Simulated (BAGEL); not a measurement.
# A workflow on CH5BClNO (SMILES NB(Cl)CO)

Aim: a single-point energy (HF/cc-pVDZ), then a single-point energy (NEVPT2(2,2)/cc-pVDZ) of CH5BClNO. 

The calculation is run with BAGEL 1.2.2.

1 further run of the same task is left out (set aside as unsound or not needed).

## Step 1: The structure to begin with

The species is CH5BClNO (10 atoms), meant as a singlet with charge 0. As SMILES, `NB(Cl)CO`. The N1–B2 distance was set to 2.633 Å, away from the relaxed value. At this shape a bond of the SMILES string is far longer than usual.

Bond lengths: B2–Cl3 1.784 Å, B2–C4 1.577 Å, C4–O5 1.413 Å, N1–H6 1.005 Å, N1–H7 1.006 Å, C4–H8 1.096 Å, C4–H9 1.105 Å, O5–H10 0.962 Å. Angles: Cl3–B2–C4 118.2°, B2–C4–O5 116.0°, B2–C4–H8 109.8°, B2–C4–H9 107.4°, O5–C4–H8 107.3°, O5–C4–H9 110.4°, C4–O5–H10 107.8°, H8–C4–H9 105.5°, H6–N1–H7 114.4°. A long bond or contact: N1–B2 2.633 Å.

## Step 2: A single-point energy at HF/cc-pVDZ (density fitting with svp-jkfit) (run 1)

Contents of job.json:

```json
{ "bagel": [

{
  "title": "molecule",
  "basis": "cc-pvdz.json",
  "df_basis": "svp-jkfit",
  "geometry": [
    { "atom": "N", "xyz": [    -5.09550666,     1.98558815,     0.48354312 ] },
    { "atom": "B", "xyz": [    -0.24793207,     0.86606148,     0.51513934 ] },
    { "atom": "Cl", "xyz": [     1.84890804,     2.89392659,     2.20379861 ] },
    { "atom": "C", "xyz": [     0.91613923,    -1.44526254,    -0.96224854 ] },
    { "atom": "O", "xyz": [     3.25883270,    -2.35063033,    -0.05706973 ] },
    { "atom": "H", "xyz": [    -5.81190183,     3.52628186,     1.33410885 ] },
    { "atom": "H", "xyz": [    -6.38581165,     0.90183022,    -0.39517953 ] },
    { "atom": "H", "xyz": [    -0.41082646,    -3.03603399,    -0.93579238 ] },
    { "atom": "H", "xyz": [     1.07714389,    -0.88628155,    -2.96724796 ] },
    { "atom": "H", "xyz": [     4.11922501,    -0.96130368,     0.74115059 ] }
  ]
},

{
  "title": "hf"
},

{
  "title": "print",
  "file": "orbitals.molden",
  "orbitals": "true"
}

]}
```

The basis set cc-pVDZ is read from a file made from the Basis Set Exchange's data (not shown).

Run with:

```bash
$ BAGEL_NUM_THREADS=1 BAGEL job.json > job.out
```

Output:

```text
* using 1 threads per process

  ===============================================================
  ===============================================================

  *** Geometry ***

  { "atom" : "N", "xyz" : [     -5.095507,      1.985588,      0.483543 ] },
  { "atom" : "B", "xyz" : [     -0.247932,      0.866061,      0.515139 ] },
  { "atom" : "Cl", "xyz" : [      1.848908,      2.893927,      2.203799 ] },
  { "atom" : "C", "xyz" : [      0.916139,     -1.445263,     -0.962249 ] },
  { "atom" : "O", "xyz" : [      3.258833,     -2.350630,     -0.057070 ] },
  { "atom" : "H", "xyz" : [     -5.811902,      3.526282,      1.334109 ] },
  { "atom" : "H", "xyz" : [     -6.385812,      0.901830,     -0.395180 ] },
  { "atom" : "H", "xyz" : [     -0.410826,     -3.036034,     -0.935792 ] },
  { "atom" : "H", "xyz" : [      1.077144,     -0.886282,     -2.967248 ] },
  { "atom" : "H", "xyz" : [      4.119225,     -0.961304,      0.741151 ] },

  Number of auxiliary basis functions:      522

  Since a DF basis is specified, we compute 2- and 3-index integrals:
    o Being stored without compression. Storage requirement is 0.041 GB

  Number of basis functions:       99
  Number of electrons      :       48

    * METHOD: MOLECULE                             0.32

  *** RHF ***

  === Nuclear Repulsion ===
   187.3122092890

      * DIIS with orbital gradients will be used.

  === RHF iteration (cc-pvdz.json) ===
      0       -653.71072358          0.01894246           0.11
      1       -653.08079990          0.03684372           0.10
      2       -654.09755338          0.00435074           0.10
      3       -654.11837186          0.00160121           0.10
      4       -654.12355983          0.00070566           0.10
      5       -654.12551177          0.00042720           0.10
      6       -654.12618104          0.00020635           0.10
      7       -654.12634748          0.00003103           0.10
      8       -654.12634943          0.00001678           0.11
      9       -654.12634993          0.00000545           0.11
     10       -654.12634999          0.00000204           0.10
     11       -654.12635000          0.00000079           0.10
     12       -654.12635000          0.00000050           0.10
     13       -654.12635000          0.00000038           0.10
     14       -654.12635000          0.00000024           0.10
     15       -654.12635000          0.00000013           0.10
     16       -654.12635000          0.00000006           0.10
     17       -654.12635000          0.00000003           0.10
     18       -654.12635000          0.00000001           0.10
    * SCF iteration converged.

    * Permanent dipole moment:
           (   -0.825556,    -0.024319,     0.186497) a.u.

    * METHOD: HF                                   2.20

    * METHOD: PRINT                                0.03

  ===============================================================
```

Run time: 2.7 s. Hardware: 1 thread of Arm Neoverse V1, shared host; peak memory 0.15 GiB.

## Step 3: A single-point energy at NEVPT2(2,2)/cc-pVDZ (density fitting with svp-jkfit) (run 2)

job.json, as its differences from that of step 2:

```diff
@@ -25,2 +25,23 @@
 {
+  "title": "casscf",
+  "nstate": 1,
+  "nact": 2,
+  "nclosed": 23,
+  "active": [23, 25],
+  "maxiter": 200,
+  "natocc": "true"
+},
+
+{
+  "title": "nevpt2",
+  "nstate": 1,
+  "nact": 2,
+  "nclosed": 23,
+  "active": [23, 25],
+  "maxiter": 200,
+  "natocc": "true",
+  "ncore": 9
+},
+
+{
   "title": "print",
```

The basis set cc-pVDZ is read from a file made from the Basis Set Exchange's data (not shown).

Run with:

```bash
$ BAGEL_NUM_THREADS=1 BAGEL job.json > job.out
```

Output:

```text
* using 1 threads per process

  ===============================================================
  ===============================================================

  *** Geometry ***

  { "atom" : "N", "xyz" : [     -5.095507,      1.985588,      0.483543 ] },
  { "atom" : "B", "xyz" : [     -0.247932,      0.866061,      0.515139 ] },
  { "atom" : "Cl", "xyz" : [      1.848908,      2.893927,      2.203799 ] },
  { "atom" : "C", "xyz" : [      0.916139,     -1.445263,     -0.962249 ] },
  { "atom" : "O", "xyz" : [      3.258833,     -2.350630,     -0.057070 ] },
  { "atom" : "H", "xyz" : [     -5.811902,      3.526282,      1.334109 ] },
  { "atom" : "H", "xyz" : [     -6.385812,      0.901830,     -0.395180 ] },
  { "atom" : "H", "xyz" : [     -0.410826,     -3.036034,     -0.935792 ] },
  { "atom" : "H", "xyz" : [      1.077144,     -0.886282,     -2.967248 ] },
  { "atom" : "H", "xyz" : [      4.119225,     -0.961304,      0.741151 ] },

  Number of auxiliary basis functions:      522

  Since a DF basis is specified, we compute 2- and 3-index integrals:
    o Being stored without compression. Storage requirement is 0.041 GB

  Number of basis functions:       99
  Number of electrons      :       48

    * METHOD: MOLECULE                             0.32

  *** RHF ***

  === Nuclear Repulsion ===
   187.3122092890

      * DIIS with orbital gradients will be used.

  === RHF iteration (cc-pvdz.json) ===
      0       -653.71072358          0.01894246           0.11
      1       -653.08079990          0.03684372           0.10
      2       -654.09755338          0.00435074           0.10
      3       -654.11837186          0.00160121           0.10
      4       -654.12355983          0.00070566           0.10
      5       -654.12551177          0.00042720           0.10
      6       -654.12618104          0.00020635           0.10
      7       -654.12634748          0.00003103           0.10
      8       -654.12634943          0.00001678           0.10
      9       -654.12634993          0.00000545           0.10
[... 5 lines of this table left out ...]
     15       -654.12635000          0.00000013           0.10
     16       -654.12635000          0.00000006           0.10
     17       -654.12635000          0.00000003           0.10
     18       -654.12635000          0.00000001           0.10
    * SCF iteration converged.

    * Permanent dipole moment:
           (   -0.825556,    -0.024319,     0.186497) a.u.

    * METHOD: HF                                   2.20

  ---------------------------
      CASSCF calculation
  ---------------------------

    ==== Active orbitals : =====
         Orbital 23
         Orbital 25
    ============================

    * nstate   :      1
    * nclosed  :     23
    * nact     :      2
    * nvirt    :     74
  === CASSCF iteration (cc-pvdz.json) ===

    * Using the second-order algorithm

      0  0      -654.15348655     4.33e-03      0.03

      1  0      -654.17760617     1.37e-03      0.64

      2  0      -654.18020857     8.26e-04      0.76

      3  0      -654.18072670     6.67e-04      0.71

      4  0      -654.18101576     4.50e-04      0.71

[... 237 lines of this table left out ...]

    124  0      -654.18226693     1.04e-08      0.57

    125  0      -654.18226693     9.49e-09      0.55

    * Second-order optimization converged. *

     guess   0:   closed 1.                   open ..

  === FCI iteration ===

      0  0      -654.08759743     9.22e-02      0.00
      1  0      -654.16485049     3.54e-02      0.00
      2  0 *    -654.18226693     3.79e-16      0.00

     * ci vector, state   0, <S^2> = 0.0000
       2.     0.8827038978
       .2    -0.4699295999

    * METHOD: CASSCF                              85.20

    * freezing 9 orbitals

  === DF-NEVPT2 calculation ===

    * 3-index integral transformation done
    * assembly done

      NEVPT2 correlation energy:   -0.6733876091      0.33

          (+0)     -0.5873375028
          (+0)'    -0.0163827884
          (+1)     -0.0175525033
          (+1)'    -0.0000000000
          (+2)     -0.0002442347
          (-1)     -0.0505367888
          (-1)'     0.0000000000
          (-2)     -0.0013337911

      NEVPT2 total energy:       -654.8556545353

    * METHOD: NEVPT2                               0.53

    * METHOD: PRINT                                0.03

  ===============================================================
```

Run time: 89 s. Hardware: 1 thread of Arm Neoverse V1, shared host; peak memory 0.15 GiB.

## Step 4: Summary of results

```
                                quantity          value
         run 1, HF/cc-pVDZ: total energy  -654.12635 Eh
        run 1, HF/cc-pVDZ: dipole moment         2.15 D
          run 1, HF/cc-pVDZ: HOMO energy       -8.87 eV
          run 1, HF/cc-pVDZ: LUMO energy        0.99 eV
        run 1, HF/cc-pVDZ: HOMO–LUMO gap        9.86 eV
run 2, NEVPT2(2,2)/cc-pVDZ: total energy  -654.85565 Eh
```
